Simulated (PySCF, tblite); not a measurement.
# C5H9N3: geometry, infrared bands and NMR shifts

Wanted: the infrared bands and NMR shifts of C5H9N3 (`CCc1nncn1C`), by calculation.

Programs: tblite 0.8.0 and PySCF 2.14.0, with density-fitted response routines of our own. Each step states its level of theory. These are calculated values for one molecule in the gas phase, unless marked as measured. Atoms count from 0, in the outputs and in this text.

## 1. The molecule as given

17 atoms, charge 0, multiplicity 1; geometry from: force field or distance geometry start.

Bonds of the start (Å): C0–C1 1.54, C1–C2 1.48, C2–N3 1.36, N3–N4 1.32, N4–C5 1.36, C5–N6 1.35, N6–C7 1.45, N6–C2 1.35, C0–H8 1.11, C0–H9 1.10, C0–H10 1.13, C1–H11 1.12, C1–H12 1.09, C5–H13 1.07, C7–H14 1.10, C7–H15 1.12, C7–H16 1.12.

## 2. Optimising the geometry with GFN2-xTB

Job settings and geometry (Å):

```
{"job": {"kind": "relax", "xc": "GFN2-xTB", "basis": "xTB"}, "charge": 0, "multiplicity": 1}
C      2.143200    -0.217000     0.420100
C      1.278200    -0.149500    -0.853300
C      0.077500     0.625800    -0.473800
N     -0.011500     1.974500    -0.610400
N     -1.215000     2.323700    -0.183400
C     -1.907800     1.218700     0.193400
N     -1.091900     0.162700     0.009900
C     -1.456700    -1.209800     0.315800
H      1.595400    -0.687000     1.262800
H      3.122800    -0.675100     0.244500
H      2.284500     0.864600     0.708000
H      0.983100    -1.184700    -1.161800
H      1.773800     0.411300    -1.648500
H     -2.913300     1.237000     0.572800
H     -0.993500    -1.528300     1.264600
H     -2.577400    -1.228200     0.395700
H     -1.098400    -1.926700    -0.466300
```

Started as:

```
> OMP_NUM_THREADS=1 python probes_run.py task.json out
```

This one command runs all jobs of the session in turn.

Standard output:

```text
step      E/eV     max force
  0    -654.49365    3.153
  1    -654.74666    1.125
  2    -654.79710    0.495
  3    -654.82808    0.342
  4    -654.83657    0.277
  5    -654.84448    0.164
  6    -654.84931    0.183
  7    -654.85346    0.138
  8    -654.85587    0.113
  9    -654.85765    0.092
 10    -654.85914    0.097
 11    -654.86050    0.101
 12    -654.86154    0.083
 13    -654.86236    0.068
 14    -654.86319    0.061
 15    -654.86413    0.089
 16    -654.86500    0.074
 17    -654.86561    0.048
 18    -654.86601    0.046
 19    -654.86635    0.051
 20    -654.86675    0.054
 21    -654.86721    0.050
 22    -654.86770    0.060
 23    -654.86814    0.055
 24    -654.86849    0.045
 25    -654.86874    0.036
 26    -654.86894    0.033
 27    -654.86913    0.030
 28    -654.86933    0.036
 29    -654.86951    0.029
 30    -654.86968    0.034
 31    -654.86985    0.031
 32    -654.87002    0.029
 33    -654.87021    0.040
 34    -654.87041    0.039
 35    -654.87066    0.051
 36    -654.87096    0.050
 37    -654.87127    0.038
 38    -654.87151    0.044
 39    -654.87166    0.031
 40    -654.87175    0.025
 41    -654.87181    0.023
 42    -654.87187    0.023
 43    -654.87193    0.023
 44    -654.87199    0.024
 45    -654.87205    0.017
 46    -654.87209    0.017
 47    -654.87214    0.017
 48    -654.87219    0.021
 49    -654.87226    0.023
 50    -654.87233    0.025
 51    -654.87241    0.028
 52    -654.87253    0.032
 53    -654.87270    0.038
 54    -654.87289    0.041
 55    -654.87307    0.039
 56    -654.87326    0.033
 57    -654.87348    0.051
 58    -654.87370    0.050
 59    -654.87385    0.027
 60    -654.87393    0.024
 61    -654.87399    0.020
 62    -654.87405    0.030
 63    -654.87413    0.028
 64    -654.87419    0.017
 65    -654.87423    0.018
 66    -654.87427    0.017
 67    -654.87431    0.021
 68    -654.87436    0.019
 69    -654.87440    0.016
 70    -654.87444    0.015
 71    -654.87447    0.015
 72    -654.87450    0.012
 73    -654.87452    0.011
 74    -654.87454    0.012
 75    -654.87456    0.012
 76    -654.87458    0.012
 77    -654.87459    0.011
 78    -654.87461    0.012
 79    -654.87464    0.013
 80    -654.87466    0.010
 81    -654.87467    0.008
```

The steps of the relaxation: (not every step is listed)

```csv
step,energy from step 0 (eV),largest force (eV/Å)
0,0.0000,3.1531
1,-0.2530,1.1246
2,-0.3034,0.4952
3,-0.3344,0.3421
4,-0.3429,0.2767
5,-0.3508,0.1642
6,-0.3557,0.1834
7,-0.3598,0.1384
8,-0.3622,0.1126
14,-0.3695,0.0615
20,-0.3731,0.0545
26,-0.3753,0.0326
32,-0.3764,0.0295
38,-0.3779,0.0437
44,-0.3783,0.0239
50,-0.3787,0.0253
56,-0.3796,0.0328
62,-0.3804,0.0297
68,-0.3807,0.0194
74,-0.3809,0.0116
76,-0.3809,0.0123
77,-0.3809,0.0112
78,-0.3810,0.0121
79,-0.3810,0.0127
80,-0.3810,0.0102
81,-0.3810,0.0081
```

Close pairs (by a distance rule), those that changed most:

```csv
bond,before (Å),after (Å),change (Å)
N4–C5,1.358,1.296,-0.061
C2–N3,1.359,1.303,-0.056
C0–H10,1.128,1.087,-0.041
C7–H15,1.124,1.089,-0.035
C7–H16,1.120,1.092,-0.028
C1–H11,1.120,1.093,-0.027
C2–N6,1.348,1.371,+0.023
C0–H8,1.110,1.088,-0.022
```

The final coordinates are the input of the step that follows.

## 3. Vibrational analysis with GFN2-xTB

Job settings and geometry (Å):

```
{"job": {"kind": "ir", "xc": "GFN2-xTB", "basis": "xTB"}, "charge": 0, "multiplicity": 1}
C      2.118388    -0.257425     0.447798
C      1.263895    -0.081123    -0.809190
C      0.036997     0.701716    -0.518735
N     -0.110003     1.983707    -0.696937
N     -1.342886     2.329369    -0.292787
C     -1.934922     1.255053     0.126989
N     -1.112100     0.175455     0.012251
C     -1.396125    -1.185892     0.360423
H      1.573007    -0.791673     1.222934
H      3.017974    -0.819891     0.211631
H      2.406275     0.715317     0.837574
H      0.993459    -1.059107    -1.216080
H      1.834254     0.465954    -1.559749
H     -2.932212     1.202610     0.512712
H     -0.828458    -1.487203     1.243834
H     -2.459250    -1.285828     0.573829
H     -1.135290    -1.849008    -0.466406
```

Standard output:

```text
mode    cm-1     km/mol
  1     -27.4      0.92
  2      91.7      1.75
  3     146.2      0.28
  4     183.2      0.80
  5     220.4      1.44
  6     271.7      0.40
  7     383.8      1.09
  8     390.1      1.99
  9     632.9      7.65
 10     654.7      1.77
 11     706.5      4.03
 12     742.4      0.41
 13     804.3      1.33
 14     821.4      3.77
 15     945.3      9.32
 16    1016.2     10.03
 17    1041.1     12.92
 18    1068.2      9.11
 19    1081.0      5.68
 20    1102.9      0.25
 21    1108.8      3.58
 22    1185.7      8.49
 23    1198.4     14.15
 24    1234.6      0.36
 25    1313.4      1.89
 26    1345.8     16.71
 27    1403.4      3.86
 28    1407.9      1.35
 29    1440.1     44.53
 30    1456.5      1.55
 31    1465.8      8.87
 32    1474.9      6.17
 33    1491.4    109.22
 34    1497.4      0.96
 35    1500.6      7.46
 36    1550.3     22.82
 37    2959.8     34.69
 38    2976.6     17.66
 39    2996.2     18.22
 40    3012.3      2.05
 41    3031.1     16.59
 42    3033.0     45.99
 43    3043.2     37.50
 44    3052.8     18.91
 45    3180.9     17.45
```

Which atoms move in the most intense modes:

```csv
cm⁻¹,km/mol,atoms
1440,44.5,"N6 41 %, C2 14 %, N4 12 %"
1491,109.2,"C5 51 %, N4 31 %"
1550,22.8,"C2 63 %, N3 22 %"
2960,34.7,H11 92 %
2996,18.2,"H16 79 %, H14 16 %"
3033,46.0,"H8 79 %, H12 10 %"
3043,37.5,H9 90 %
3053,18.9,H10 92 %
```

## 4. Shielding tensors: PBE0/pcSseg-1

The job, as its differences from that of step 3:

```diff
@@ -1,2 +1,2 @@
-{"job": {"kind": "ir", "xc": "GFN2-xTB", "basis": "xTB"}, "charge": 0, "multiplicity": 1}
+{"job": {"kind": "nmr", "xc": "PBE0", "basis": "pcSseg-1"}, "charge": 0, "multiplicity": 1}
 C      2.118388    -0.257425     0.447798
```

With the program's defaults for keys left out, this is: GIAO PBE0/pcSseg-1 NMR shielding, non-relativistic, gas phase.

Standard output:

```text
coarse grid: 14200 points
cycle   1  E = -359.6191296017  dE =  1.401e+00  |g| = 4.812e-01  |ddm| = 3.711e+00
cycle   2  E = -359.5250798414  dE =  9.405e-02  |g| = 8.280e-01  |ddm| = 1.238e+00
cycle   3  E = -359.6768204073  dE = -1.517e-01  |g| = 1.355e-01  |ddm| = 7.802e-01
cycle   4  E = -359.6803130391  dE = -3.493e-03  |g| = 4.920e-02  |ddm| = 1.222e-01
cycle   5  E = -359.6808825471  dE = -5.695e-04  |g| = 8.012e-03  |ddm| = 4.834e-02
cycle   6  E = -359.6808961190  dE = -1.357e-05  |g| = 3.118e-03  |ddm| = 9.875e-03
cycle   7  E = -359.6808982844  dE = -2.165e-06  |g| = 8.733e-04  |ddm| = 3.148e-03
final grid: 137368 points
cycle   8  E = -359.7245851126  dE = -4.540e-05  |g| = 8.047e-03  |ddm| = 3.180e-02
cycle   9  E = -359.7245837222  dE =  1.390e-06  |g| = 8.586e-03  |ddm| = 1.387e-02
cycle  10  E = -359.7246009494  dE = -1.723e-05  |g| = 1.120e-03  |ddm| = 6.848e-03
cycle  11  E = -359.7246011987  dE = -2.493e-07  |g| = 3.967e-04  |ddm| = 1.079e-03
cycle  12  E = -359.7246012287  dE = -3.002e-08  |g| = 1.557e-04  |ddm| = 4.101e-04
cycle  13  E = -359.7246012337  dE = -4.954e-09  |g| = 3.303e-05  |ddm| = 1.248e-04
cycle  14  E = -359.7246012339  dE = -2.019e-10  |g| = 1.234e-05  |ddm| = 3.373e-05
converged SCF energy = -359.7246012339

GIAO shielding tensors (ppm)
atom      isotropic    diamagn.    paramagn.     s11        s22        s33       span
  0 C      170.819     247.541     -76.723    159.401    167.020    186.035     26.635
  1 C      164.329     247.445     -83.116    152.271    167.452    173.264     20.993
  2 C       28.479     255.561    -227.081    -57.478     34.913    108.003    165.482
  3 N      -94.698     330.256    -424.954   -322.437   -120.055    158.399    480.836
  4 N      -95.799     329.098    -424.896   -343.231   -127.697    183.531    526.762
  5 C       39.782     251.873    -212.091    -49.171     70.857     97.660    146.831
  6 N       83.264     334.113    -250.850    -31.616    114.853    166.554    198.170
  7 C      156.120     246.612     -90.492    136.646    145.447    186.269     49.623
  8 H       30.644      31.449      -0.805     25.277     30.992     35.664     10.387
  9 H       30.394      28.536       1.859     26.331     26.951     37.901     11.570
 10 H       30.361      29.848       0.513     25.844     28.816     36.425     10.581
 11 H       29.180      31.817      -2.637     25.149     28.611     33.781      8.632
 12 H       28.453      29.738      -1.286     23.841     26.752     34.765     10.924
 13 H       24.092      30.497      -6.405     21.414     23.848     27.015      5.602
 14 H       28.129      30.632      -2.502     23.345     26.851     34.192     10.847
 15 H       27.858      29.122      -1.264     22.469     27.247     33.857     11.387
 16 H       28.098      30.336      -2.237     23.416     27.177     33.702     10.285
```

It took 30 s on 1 thread of Arm Neoverse V2, shared host; peak memory 0.82 GiB.

The references, computed at this level on geometries of the same kind, shield at (ppm): 1H TMS 31.72, 13C TMS 186.9, 15N NH3 267.7. Their shielding less the atom's gives the shift. The references are single molecules in the gas phase, so shifts against H2O, NH3 or PH3 are not on the usual liquid scales. Atoms listed in one row are averaged.

```csv
atoms,environment,σ (ppm),δ (ppm),δ scaled to CDCl3
C2,substituted aromatic carbon next to a ring nitrogen,28.5,158.4,152.7
C5,aromatic CH between two ring heteroatoms,39.8,147.1,141.7
C7,methyl carbon bonded to N,156.1,30.8,28.2
C1,sp3 CH2 on an aromatic ring,164.3,22.6,20.1
C0,methyl carbon,170.8,16.1,13.8
H13,hydrogen on an aromatic CH between two ring heteroatoms,24.09,7.62,7.29
"H14, H15, H16",hydrogen on a methyl carbon bonded to N,28.03,3.69,3.58
"H11, H12",hydrogen on an sp3 CH2 on an aromatic ring,28.82,2.90,2.84
"H8, H9, H10",hydrogen on a methyl carbon,30.47,1.25,1.28
N4,pyridine-type nitrogen of an azole,-95.8,363.5,–
N3,pyridine-type nitrogen of an azole,-94.7,362.4,–
N6,pyrrole-type ring nitrogen,83.3,184.5,–
```

The scaled column applies a straight-line fit of computed shieldings to shifts measured in CDCl3 (root-mean-square error 0.16 ppm for H, 1.9 ppm for C).

Charges from the same density, by scheme (e):

```csv
atoms,Mulliken,IAO,Hirshfeld,ESP fit
C0,-0.28,-0.41,-0.11,-0.04
C1,-0.17,-0.27,-0.07,-0.13
C2,0.29,0.17,0.09,0.37
N3,-0.28,-0.24,-0.17,-0.37
N4,-0.26,-0.22,-0.17,-0.37
C5,0.26,0.01,0.02,0.15
N6,-0.65,-0.10,-0.01,0.10
C7,-0.04,-0.31,-0.05,-0.67
```

Mayer bond orders: C0–C1 1.04, C1–C2 1.04, C2–N3 1.60, N3–N4 1.23, N4–C5 1.65, C5–N6 1.16, N6–C7 0.91, N6–C2 1.07.

Ring of atoms C2, N3, N4, C5, N6: NICS(0) -11.3, NICS(1) -11.3, NICS(1)zz -29.6 ppm.

## 5. Outcome

| quantity | value |
| --- | --- |
| strongest single infrared mode (GFN2-xTB) | 1491 cm⁻¹, 109 km/mol |
| zero-point energy (GFN2-xTB) | 88.2 kcal/mol |
| 13C shifts against TMS (PBE0/pcSseg-1) | 158.4, 147.1, 30.8, 22.6, 16.1 ppm |
| 1H shifts against TMS (PBE0/pcSseg-1) | 7.62, 3.69, 2.90, 1.25 ppm |
| 15N shifts against NH3 (PBE0/pcSseg-1) | 363.5, 362.4, 184.5 ppm |

What this shows: The optimisation took 81 steps and gained 0.381 eV; among the bonded pairs, N4–C5 changed most, from 1.358 to 1.296 Å. The lowest mode is imaginary (27i cm⁻¹), so the xTB geometry is not a minimum. The strongest single mode, at 1491 cm⁻¹, moves mainly C5 and N4. GFN2-xTB is a fitted tight-binding method: band positions and strengths are rough. Its intensities can rank the bands wrongly. At PBE0/pcSseg-1: The widest tensor belongs to N4: span 527 ppm, with a paramagnetic part of -425 ppm. NICS(1)zz of -30 ppm above the planar ring from C2 marks a diatropic (aromatic) ring current.
